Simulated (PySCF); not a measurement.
# Solver options tried on NiI2 (triplet)

Aim: find out which solver settings change the answer for NiI2 (triplet).

The runs use PySCF 2.14.0; each script names its method and basis.

6 further runs of the same task are left out: 1 for a known fault of the program, 5 that didn't finish.

### 1 Where the work starts

NiI2 (triplet): 3 atoms, charge 0, spin multiplicity 3.

Bond lengths: Ni1–I2 2.483 Å, Ni1–I3 2.483 Å. Angles: I2–Ni1–I3 180.0°.

### 2 The run that the others are compared with

input.py

```python
from pyscf import gto, scf, mcscf

mol = gto.M(
    atom='Ni 0 0 0; I 0 0 2.4834; I 0 0 -2.4834',
    basis='lanl2dz',
    ecp={'Ni': 'lanl2dz', 'I': 'lanl2dz'},
    charge=0,
    spin=2,
    verbose=4,
)
mf = scf.ROHF(mol)
mf.level_shift = 0.3
mf = mf.newton()
mf.kernel()
mc = mcscf.CASSCF(mf, 4, 4)
mc.kernel()
mc.analyze()
mf.dip_moment()
print('orbital energies (hartree):', mf.mo_energy[..., max(0, mol.nelec[1]-3):mol.nelec[0]+3].round(4))
```

Started as:

```console
$ OMP_NUM_THREADS=1 python input.py
```

Log:

```text
PySCF version 2.14.0

[INPUT] verbose = 4
[INPUT] num. atoms = 3
[INPUT] num. electrons = 32
[INPUT] charge = 0
[INPUT] spin (= nelec alpha-beta = 2S) = 2
[INPUT] symmetry False subgroup None
[INPUT] Mole.unit = angstrom
[INPUT] Symbol           X                Y                Z      unit          X                Y                Z       unit  Magmom
[INPUT]  1 Ni     0.000000000000   0.000000000000   0.000000000000 AA    0.000000000000   0.000000000000   0.000000000000 Bohr   0.0
[INPUT]  2 I      0.000000000000   0.000000000000   2.483400000000 AA    0.000000000000   0.000000000000   4.692945857745 Bohr   0.0
[INPUT]  3 I      0.000000000000   0.000000000000  -2.483400000000 AA    0.000000000000   0.000000000000  -4.692945857745 Bohr   0.0

nuclear repulsion = 58.9182164852138
number of shells = 15
number of NR pGTOs = 69
number of NR cGTOs = 38
basis = lanl2dz
ecp = {'Ni': 'lanl2dz', 'I': 'lanl2dz'}

******** <class 'pyscf.soscf.newton_ah.SecondOrderROHF'> ********
method = SecondOrderROHF
initial guess = minao
damping factor = 0
level_shift factor = 0.3
DIIS = <class 'pyscf.scf.diis.CDIIS'>
diis_start_cycle = 1
diis_space = 8
diis_damp = 0
SCF conv_tol = 1e-09
SCF conv_tol_grad = None
SCF max_cycles = 50
direct_scf = True
direct_scf_tol = 1e-13
num. doubly occ = 15  num. singly occ = 2
******** <class 'pyscf.scf.rohf.ROHF'> Newton solver flags ********
SCF tol = 1e-09
conv_tol_grad = None
max. SCF cycles = 50
direct_scf = True
direct_scf_tol = 1e-13
max_cycle_inner = 12
max_stepsize = 0.05
ah_start_tol = 1e+09
ah_level_shift = 0
ah_conv_tol = 1e-12
ah_lindep = 1e-14
ah_start_cycle = 1
ah_max_cycle = 40
ah_grad_trust_region = 2.5
kf_interval = 4
kf_trust_region = 5
canonicalization = True
Set conv_tol_grad to 3.16228e-05

WARN: HOMO 0.327332651920009 >= LUMO 0.327332651920007

Initial guess E= -162.060271073287  |g|= 4.70427
macro= 0  E= -164.692856903508  delta_E= -2.63259  |g|= 2.94995  3 KF 15 JK
macro= 1  E= -169.107685795109  delta_E= -4.41483  |g|= 3.52857  2 KF 14 JK
macro= 2  E= -172.755137559607  delta_E= -3.64745  |g|= 4.53581  3 KF 15 JK
macro= 3  E= -181.4394899068  delta_E= -8.68435  |g|= 5.14409  3 KF 15 JK
macro= 4  E= -185.013275300638  delta_E= -3.57379  |g|= 2.86968  2 KF 14 JK
macro= 5  E= -187.426220452095  delta_E= -2.41295  |g|= 1.75033  3 KF 15 JK
macro= 6  E= -188.797040622451  delta_E= -1.37082  |g|= 1.05454  3 KF 15 JK
macro= 7  E= -189.72969449241  delta_E= -0.932654  |g|= 0.840718  2 KF 14 JK
macro= 8  E= -190.29889751696  delta_E= -0.569203  |g|= 0.278341  3 KF 17 JK
macro= 9  E= -190.582292158797  delta_E= -0.283395  |g|= 0.147073  3 KF 18 JK
macro= 10  E= -190.653502343763  delta_E= -0.0712102  |g|= 0.0766096  3 KF 20 JK
macro= 11  E= -190.688787897994  delta_E= -0.0352856  |g|= 0.043328  3 KF 21 JK
macro= 12  E= -190.695141548257  delta_E= -0.00635365  |g|= 0.00167173  4 KF 16 JK
macro= 13  E= -190.695141762297  delta_E= -2.14041e-07  |g|= 9.19123e-05  2 KF 10 JK
macro= 14  E= -190.695141762297  delta_E= 1.42109e-13  |g|= 9.30203e-06  1 KF 2 JK
Canonicalize SCF orbitals
macro X = 15  E=-190.695141762297  |g|= 9.30203e-06  total 41 KF 237 JK
converged SCF energy = -190.695141762297

******** <class 'pyscf.mcscf.mc1step.CASSCF'> ********
CAS (3e+1e, 4o), ncore = 14, nvir = 20
max_cycle_macro = 50
max_cycle_micro = 4
conv_tol = 1e-07
conv_tol_grad = None
orbital rotation max_stepsize = 0.02
orbital rotation threshold for CI restart = 0.01
augmented hessian ah_max_cycle = 30
augmented hessian ah_conv_tol = 1e-12
augmented hessian ah_linear dependence = 1e-14
augmented hessian ah_level shift = 1e-08
augmented hessian ah_start_tol = 2.5
augmented hessian ah_start_cycle = 3
augmented hessian ah_grad_trust_region = 3
kf_trust_region = 3
kf_interval = 4
ci_response_space = 4
ci_grad_trust_region = 3
with_dep4 0
natorb = False
canonicalization = True
sorting_mo_energy = False
ao2mo_level = 2
internal_rotation = False
******** <class 'pyscf.fci.direct_spin1.FCISolver'> ********
max. cycles = 50
conv_tol = 1e-08
davidson only = False
linear dependence = 1e-12
level shift = 0.001
max iter space = 12
nroots = 1
pspace_size = 400
spin = None
CASCI E = -190.695178087315  S^2 = 2.0000000
Set conv_tol_grad to 0.000316228
macro iter   1 (  6 JK    1 micro), CASSCF E = -190.695190634370  dE = -1.25470554e-05  S^2 = 2.0000000
               |grad[o]|=0.000121  |grad[c]|=0.000698  |ddm|=0.000129  |maxRot[o]|=0.0798
macro iter   2 (  6 JK    1 micro), CASSCF E = -190.695201524135  dE = -1.08897644e-05  S^2 = 2.0000000
               |grad[o]|=0.000118  |grad[c]|=0.000402  |ddm|=0.000158  |maxRot[o]|=0.0798
macro iter   3 (  6 JK    1 micro), CASSCF E = -190.695208067946  dE = -6.54381145e-06  S^2 = 2.0000000
               |grad[o]|=8.89e-05  |grad[c]|=0.000206  |ddm|=0.000112  |maxRot[o]|=0.0798
macro iter   4 (  4 JK    1 micro), CASSCF E = -190.695208956473  dE = -8.88526699e-07  S^2 = 2.0000000
               |grad[o]|=4.78e-05  |grad[c]|=9.01e-05  |ddm|=9.37e-06  |maxRot[o]|= 0.02
macro iter   5 (  6 JK    1 micro), CASSCF E = -190.695209292261  dE = -3.35787973e-07  S^2 = 2.0000000
               |grad[o]|=4.15e-05  |grad[c]|=0.00061  |ddm|=1.53e-05  |maxRot[o]|= 0.04
macro iter   6 (  6 JK    1 micro), CASSCF E = -190.695209766929  dE = -4.74668042e-07  S^2 = 2.0000000
               |grad[o]|=5.33e-05  |grad[c]|=0.00228  |ddm|=1.82e-05  |maxRot[o]|=0.0782
macro iter   7 (  6 JK    1 micro), CASSCF E = -190.695210565639  dE = -7.98709550e-07  S^2 = 2.0000000
               |grad[o]|=8.72e-05  |grad[c]|=0.0021  |ddm|=5.37e-05  |maxRot[o]|=0.0682
macro iter   8 (  6 JK    1 micro), CASSCF E = -190.695212149994  dE = -1.58435500e-06  S^2 = 2.0000000
               |grad[o]|=8.16e-05  |grad[c]|=0.00415  |ddm|=3.13e-05  |maxRot[o]|=0.0799
macro iter   9 (  6 JK    1 micro), CASSCF E = -190.695215051690  dE = -2.90169646e-06  S^2 = 2.0000000
               |grad[o]|=0.000119  |grad[c]|=0.00224  |ddm|=0.000311  |maxRot[o]|=0.0519
macro iter  10 (  7 JK    2 micro), CASSCF E = -190.695221120879  dE = -6.06918934e-06  S^2 = 2.0000000
               |grad[o]|=0.000147  |grad[c]|=0.00296  |ddm|=0.000914  |maxRot[o]|=0.0699
macro iter  11 (  7 JK    2 micro), CASSCF E = -190.695232283222  dE = -1.11623426e-05  S^2 = 2.0000000
               |grad[o]|=0.000207  |grad[c]|=0.000855  |ddm|=0.0018  |maxRot[o]|=0.0625
macro iter  12 ( 12 JK    3 micro), CASSCF E = -190.695323165020  dE = -9.08817977e-05  S^2 = 2.0000000
               |grad[o]|=0.00028  |grad[c]|=0.00978  |ddm|=0.00326  |maxRot[o]|=0.149
macro iter  13 (  7 JK    2 micro), CASSCF E = -190.695412259155  dE = -8.90941351e-05  S^2 = 2.0000000
               |grad[o]|=0.000615  |grad[c]|=0.00196  |ddm|=0.00113  |maxRot[o]|=0.0699
macro iter  14 ( 21 JK    4 micro), CASSCF E = -190.696063032178  dE = -6.50773023e-04  S^2 = 2.0000000
               |grad[o]|=0.000874  |grad[c]|=0.00969  |ddm|=0.0117  |maxRot[o]|=0.206
macro iter  15 ( 21 JK    4 micro), CASSCF E = -190.697553072344  dE = -1.49004017e-03  S^2 = 2.0000000
               |grad[o]|=0.00223  |grad[c]|=0.0201  |ddm|=0.00721  |maxRot[o]|=0.232
macro iter  16 ( 21 JK    4 micro), CASSCF E = -190.698492592852  dE = -9.39520509e-04  S^2 = 2.0000000
               |grad[o]|=0.00388  |grad[c]|=0.0118  |ddm|=0.00987  |maxRot[o]|= 0.12
macro iter  17 ( 21 JK    4 micro), CASSCF E = -190.699142289567  dE = -6.49696715e-04  S^2 = 2.0000000
               |grad[o]|=0.00377  |grad[c]|=0.0112  |ddm|=0.00248  |maxRot[o]|=0.135
macro iter  18 ( 21 JK    4 micro), CASSCF E = -190.699333348430  dE = -1.91058863e-04  S^2 = 2.0000000
               |grad[o]|=0.00321  |grad[c]|=0.0046  |ddm|=0.0073  |maxRot[o]|=0.0555
macro iter  19 ( 21 JK    4 micro), CASSCF E = -190.699575659839  dE = -2.42311409e-04  S^2 = 2.0000000
               |grad[o]|=0.00244  |grad[c]|=0.00774  |ddm|=0.0024  |maxRot[o]|=0.0836
macro iter  20 ( 12 JK    3 micro), CASSCF E = -190.699700820994  dE = -1.25161155e-04  S^2 = 2.0000000
               |grad[o]|=0.00198  |grad[c]|=0.0138  |ddm|=0.00994  |maxRot[o]|=0.141
macro iter  21 ( 21 JK    4 micro), CASSCF E = -190.699844422858  dE = -1.43601864e-04  S^2 = 2.0000000
               |grad[o]|=0.00169  |grad[c]|=0.00379  |ddm|=0.00196  |maxRot[o]|=0.0713
macro iter  22 ( 19 JK    4 micro), CASSCF E = -190.699911811049  dE = -6.73881909e-05  S^2 = 2.0000000
               |grad[o]|=0.00122  |grad[c]|=0.00192  |ddm|=0.00144  |maxRot[o]|=0.0491
macro iter  23 ( 20 JK    4 micro), CASSCF E = -190.699956032947  dE = -4.42218976e-05  S^2 = 2.0000000
               |grad[o]|=0.000775  |grad[c]|=0.00688  |ddm|=0.00441  |maxRot[o]|=0.0364
macro iter  24 ( 20 JK    4 micro), CASSCF E = -190.699968038741  dE = -1.20057943e-05  S^2 = 2.0000000
               |grad[o]|=0.000642  |grad[c]|=0.00211  |ddm|=0.00113  |maxRot[o]|=0.0696
macro iter  25 (  7 JK    2 micro), CASSCF E = -190.699979159044  dE = -1.11203026e-05  S^2 = 2.0000000
               |grad[o]|=0.000563  |grad[c]|=0.00157  |ddm|=0.00382  |maxRot[o]|=0.0669
macro iter  26 ( 10 JK    2 micro), CASSCF E = -190.699980057332  dE = -8.98288704e-07  S^2 = 2.0000000
               |grad[o]|=0.000391  |grad[c]|=9.56e-05  |ddm|=0.000234  |maxRot[o]|=0.00983
macro iter  27 ( 11 JK    2 micro), CASSCF E = -190.699980520361  dE = -4.63028726e-07  S^2 = 2.0000000
               |grad[o]|=0.000253  |grad[c]|=9.73e-05  |ddm|=0.000251  |maxRot[o]|=0.00781
macro iter  28 (  9 JK    2 micro), CASSCF E = -190.699980590766  dE = -7.04047238e-08  S^2 = 2.0000000
               |grad[o]|=0.000159  |grad[c]|=3.77e-05  |ddm|=0.000139  |maxRot[o]|=0.00286
1-step CASSCF converged in  28 macro (340 JK  69 micro) steps
CASSCF canonicalization
Density matrix diagonal elements [1.98862206 1.00000479 0.01137259 1.00000056]
CASSCF energy = -190.699980590766
CASCI E = -190.699980590766  E(CI) = -5.12539012144427  S^2 = 2.0000000
Natural occ [1.98875868 1.00000695 1.         0.01123437]
Natural orbital (expansion on meta-Lowdin AOs) in CAS space
               #1        #2        #3        #4
0 Ni 3s         -0.00689  -0.00154  -0.00001  -0.00119
0 Ni 4s          0.44820   0.11875   0.00129   0.59861
0 Ni 5s          0.01474   0.01076   0.00002   0.06390
0 Ni 3px        -0.00004   0.00000   0.00001  -0.00001
0 Ni 3py        -0.00014   0.00000   0.00002  -0.00005
0 Ni 3pz         0.00744  -0.00001  -0.00000   0.00153
0 Ni 4px        -0.00021  -0.00004  -0.00026  -0.00059
0 Ni 4py        -0.00036  -0.00014  -0.00085  -0.00077
0 Ni 4pz        -0.20214  -0.00057  -0.00001  -0.43904
0 Ni 5px        -0.00012  -0.00001  -0.00008  -0.00017
0 Ni 5py        -0.00022  -0.00005  -0.00027  -0.00030
0 Ni 5pz         0.02490  -0.00003  -0.00000   0.02064
0 Ni 3dxy        0.02737  -0.44417   0.10271  -0.00155
0 Ni 3dyz       -0.00962   0.14257   0.91552   0.00049
0 Ni 3dz^2       0.04452  -0.53171  -0.00624   0.09603
0 Ni 3dxz       -0.00267   0.03981   0.27650   0.00010
0 Ni 3dx2-y2    -0.04124   0.66972  -0.15194   0.00234
0 Ni 4dxy        0.00804  -0.08663   0.01999  -0.00372
0 Ni 4dyz       -0.00267   0.02560   0.16516   0.00161
0 Ni 4dz^2       0.04295  -0.09095  -0.00080   0.08601
0 Ni 4dxz       -0.00071   0.00714   0.04988   0.00061
0 Ni 4dx2-y2    -0.01211   0.13062  -0.02957   0.00561
1 I 5s          -0.05559   0.00148   0.00006  -0.08085
1 I 6s          -0.03358  -0.00145  -0.00001  -0.05793
1 I 5px         -0.00005  -0.00408  -0.02752  -0.00022
1 I 5py         -0.00011  -0.01458  -0.09112  -0.00096
1 I 5pz          0.10667  -0.02030  -0.00048   0.26222
1 I 6px         -0.00000  -0.00160  -0.01081  -0.00006
1 I 6py         -0.00002  -0.00572  -0.03581  -0.00035
1 I 6pz          0.05936  -0.01434  -0.00022   0.11645
2 I 5s           0.01293   0.00137   0.00006  -0.17199
2 I 6s          -0.03670  -0.00152  -0.00001  -0.11295
2 I 5px         -0.00107   0.00402   0.02718   0.00062
2 I 5py         -0.00186   0.01438   0.09000   0.00158
2 I 5pz          0.82104   0.02097   0.00047  -0.53027
2 I 6px         -0.00041   0.00157   0.01065  -0.00023
2 I 6py         -0.00073   0.00563   0.03525  -0.00013
2 I 6pz          0.23658   0.01465   0.00023   0.10943
<mo_coeff-mcscf|mo_coeff-hf>  1      1        0.99998821
<mo_coeff-mcscf|mo_coeff-hf>  2      2        0.99999889
<mo_coeff-mcscf|mo_coeff-hf>  3      3        0.99999992
<mo_coeff-mcscf|mo_coeff-hf>  4      4        0.99999892
<mo_coeff-mcscf|mo_coeff-hf>  5      5        0.92444377
<mo_coeff-mcscf|mo_coeff-hf>  6      6        0.91980363
<mo_coeff-mcscf|mo_coeff-hf>  7      7        0.99999966
<mo_coeff-mcscf|mo_coeff-hf>  8      8        0.99999989
<mo_coeff-mcscf|mo_coeff-hf>  9      9        0.99994101
<mo_coeff-mcscf|mo_coeff-hf>  10     10       0.72176755
<mo_coeff-mcscf|mo_coeff-hf>  10     11       0.69184412
<mo_coeff-mcscf|mo_coeff-hf>  11     12       0.95710441
<mo_coeff-mcscf|mo_coeff-hf>  12     13       0.99477982
<mo_coeff-mcscf|mo_coeff-hf>  13     14       0.95731336
<mo_coeff-mcscf|mo_coeff-hf>  14     15      -0.99477948
<mo_coeff-mcscf|mo_coeff-hf>  15     10       0.67028057
<mo_coeff-mcscf|mo_coeff-hf>  15     11      -0.70444900
<mo_coeff-mcscf|mo_coeff-hf>  16     16       0.99999882
<mo_coeff-mcscf|mo_coeff-hf>  17     17       0.73913280
<mo_coeff-mcscf|mo_coeff-hf>  17     24      -0.41621090
<mo_coeff-mcscf|mo_coeff-hf>  18     18       0.99999736
<mo_coeff-mcscf|mo_coeff-hf>  19     19       0.99999264
<mo_coeff-mcscf|mo_coeff-hf>  20     20       0.99999201
<mo_coeff-mcscf|mo_coeff-hf>  21     21       0.99999290
<mo_coeff-mcscf|mo_coeff-hf>  22     22       0.99999386
<mo_coeff-mcscf|mo_coeff-hf>  23     23       0.99999338
<mo_coeff-mcscf|mo_coeff-hf>  24     17       0.61684147
<mo_coeff-mcscf|mo_coeff-hf>  24     24       0.72320274
<mo_coeff-mcscf|mo_coeff-hf>  25     24      -0.52071400
<mo_coeff-mcscf|mo_coeff-hf>  25     25       0.81640513
<mo_coeff-mcscf|mo_coeff-hf>  26     26       0.99984154
<mo_coeff-mcscf|mo_coeff-hf>  27     27       0.99946848
<mo_coeff-mcscf|mo_coeff-hf>  28     28       0.92977064
<mo_coeff-mcscf|mo_coeff-hf>  29     29       0.99984923
<mo_coeff-mcscf|mo_coeff-hf>  30     30       0.99985091
<mo_coeff-mcscf|mo_coeff-hf>  31     31       0.99997664
<mo_coeff-mcscf|mo_coeff-hf>  32     32       0.99997582
<mo_coeff-mcscf|mo_coeff-hf>  33     33       0.99505361
<mo_coeff-mcscf|mo_coeff-hf>  34     34       0.99963638
<mo_coeff-mcscf|mo_coeff-hf>  35     35       0.98109981
<mo_coeff-mcscf|mo_coeff-hf>  36     36       0.99148099
<mo_coeff-mcscf|mo_coeff-hf>  37     37       0.99999682
<mo_coeff-mcscf|mo_coeff-hf>  38     38       0.99999866
** Largest CI components **
  [alpha occ-orbitals] [beta occ-orbitals]            CI coefficient
  [0 1 3]              [0]                             0.997001559099
 ** Mulliken pop on meta-lowdin orthogonal AOs  **
 ** Mulliken pop  **
pop of  0 Ni 3s           1.99999
pop of  0 Ni 4s           0.95330
pop of  0 Ni 5s           0.01137
pop of  0 Ni 3px          1.99986
pop of  0 Ni 3py          1.99984
pop of  0 Ni 3pz          1.99997
pop of  0 Ni 4px          0.10155
pop of  0 Ni 4py          0.10454
pop of  0 Ni 4pz          0.20918
pop of  0 Ni 5px          0.03892
pop of  0 Ni 5py          0.03903
pop of  0 Ni 5pz          0.04317
pop of  0 Ni 3dxy         1.70538
pop of  0 Ni 3dyz         1.06674
pop of  0 Ni 3dz^2        1.60933
pop of  0 Ni 3dxz         1.83298
pop of  0 Ni 3dx2-y2      1.44601
pop of  0 Ni 4dxy         0.07889
pop of  0 Ni 4dyz         0.06640
pop of  0 Ni 4dz^2        0.07806
pop of  0 Ni 4dxz         0.10101
pop of  0 Ni 4dx2-y2      0.06448
pop of  1 I 5s            1.65253
pop of  1 I 6s            0.22069
pop of  1 I 5px           1.67978
pop of  1 I 5py           1.66804
pop of  1 I 5pz           1.40027
pop of  1 I 6px           0.24099
pop of  1 I 6py           0.23968
pop of  1 I 6pz           0.13336
pop of  2 I 5s            1.65515
pop of  2 I 6s            0.22128
pop of  2 I 5px           1.68261
pop of  2 I 5py           1.67117
pop of  2 I 5pz           1.37588
pop of  2 I 6px           0.23996
pop of  2 I 6py           0.23870
pop of  2 I 6pz           0.12990
 ** Mulliken atomic charges  **
charge of    0Ni =      0.44999
charge of    1I =     -0.23533
charge of    2I =     -0.21465
Mulliken spin population analysis on meta-Lowdin AOs:
 ** Mulliken pop on meta-lowdin orthogonal AOs  **
 ** Mulliken pop  **
pop of  0 Ni 3s           0.00000
pop of  0 Ni 4s           0.02589
pop of  0 Ni 5s           0.00016
pop of  0 Ni 3px          0.00000
pop of  0 Ni 3py          0.00000
pop of  0 Ni 3pz          0.00000
pop of  0 Ni 4px          0.00000
pop of  0 Ni 4py          0.00000
pop of  0 Ni 4pz          0.00390
pop of  0 Ni 5px          0.00000
pop of  0 Ni 5py          0.00000
pop of  0 Ni 5pz          0.00002
pop of  0 Ni 3dxy         0.20779
pop of  0 Ni 3dyz         0.85835
pop of  0 Ni 3dz^2        0.28281
pop of  0 Ni 3dxz         0.07802
pop of  0 Ni 3dx2-y2      0.47151
pop of  0 Ni 4dxy         0.00790
pop of  0 Ni 4dyz         0.02793
pop of  0 Ni 4dz^2        0.00843
pop of  0 Ni 4dxz         0.00254
pop of  0 Ni 4dx2-y2      0.01793
pop of  1 I 5s            0.00020
pop of  1 I 6s            0.00009
pop of  1 I 5px           0.00077
pop of  1 I 5py           0.00851
pop of  1 I 5pz           0.00164
pop of  1 I 6px           0.00012
pop of  1 I 6py           0.00131
pop of  1 I 6pz           0.00051
pop of  2 I 5s           -0.00009
pop of  2 I 6s            0.00019
pop of  2 I 5px           0.00075
pop of  2 I 5py           0.00831
pop of  2 I 5pz          -0.01825
pop of  2 I 6px           0.00012
pop of  2 I 6py           0.00127
pop of  2 I 6pz           0.00135
 ** Mulliken atomic charges  **
charge of    0Ni =     16.00681
charge of    1I =      6.98685
charge of    2I =      7.00635
spop of 0 Ni 3s         0.00000
spop of 0 Ni 4s         0.02589
spop of 0 Ni 5s         0.00016
spop of 0 Ni 3px        0.00000
spop of 0 Ni 3py        0.00000
spop of 0 Ni 3pz        0.00000
spop of 0 Ni 4px        0.00000
spop of 0 Ni 4py        0.00000
spop of 0 Ni 4pz        0.00390
spop of 0 Ni 5px        0.00000
spop of 0 Ni 5py        0.00000
spop of 0 Ni 5pz        0.00002
spop of 0 Ni 3dxy       0.20779
spop of 0 Ni 3dyz       0.85835
spop of 0 Ni 3dz^2      0.28281
spop of 0 Ni 3dxz       0.07802
spop of 0 Ni 3dx2-y2    0.47151
spop of 0 Ni 4dxy       0.00790
spop of 0 Ni 4dyz       0.02793
spop of 0 Ni 4dz^2      0.00843
spop of 0 Ni 4dxz       0.00254
spop of 0 Ni 4dx2-y2    0.01793
spop of 1 I 5s          0.00020
spop of 1 I 6s          0.00009
spop of 1 I 5px         0.00077
spop of 1 I 5py         0.00851
spop of 1 I 5pz         0.00164
spop of 1 I 6px         0.00012
spop of 1 I 6py         0.00131
spop of 1 I 6pz         0.00051
spop of 2 I 5s         -0.00009
spop of 2 I 6s          0.00019
spop of 2 I 5px         0.00075
spop of 2 I 5py         0.00831
spop of 2 I 5pz        -0.01825
spop of 2 I 6px         0.00012
spop of 2 I 6py         0.00127
spop of 2 I 6pz         0.00135
Mulliken atomic spins:
spin of  0Ni =      1.99319
spin of  1I =      0.01315
spin of  2I =     -0.00635
Dipole moment(X, Y, Z, Debye): -0.00002, -0.00001, -0.00002
orbital energies (hartree): [-0.393  -0.3921 -0.3795 -0.3737  0.0193 -0.3691  0.0376  0.0385]
```

Wall time 18 s (1 thread of Arm Neoverse N1, shared host); peak memory 0.12 GiB.

Base result: E(SCF) = -190.695142 Eh, 15 macro-iterations, E(CAS) − E(SCF) = -0.00484 Eh, μ = 0.00 D (of the SCF density).

No search for the lowest state was made; open d or f shells can end in a higher solution. The triplet is typed in the script; nothing here shows that it is the ground state.

Natural occupations of the active orbitals: 1.99, 1.00, 1.00, 0.01. All lie within 0.1 of a whole number.

(Part 1 of 4 ends here.)
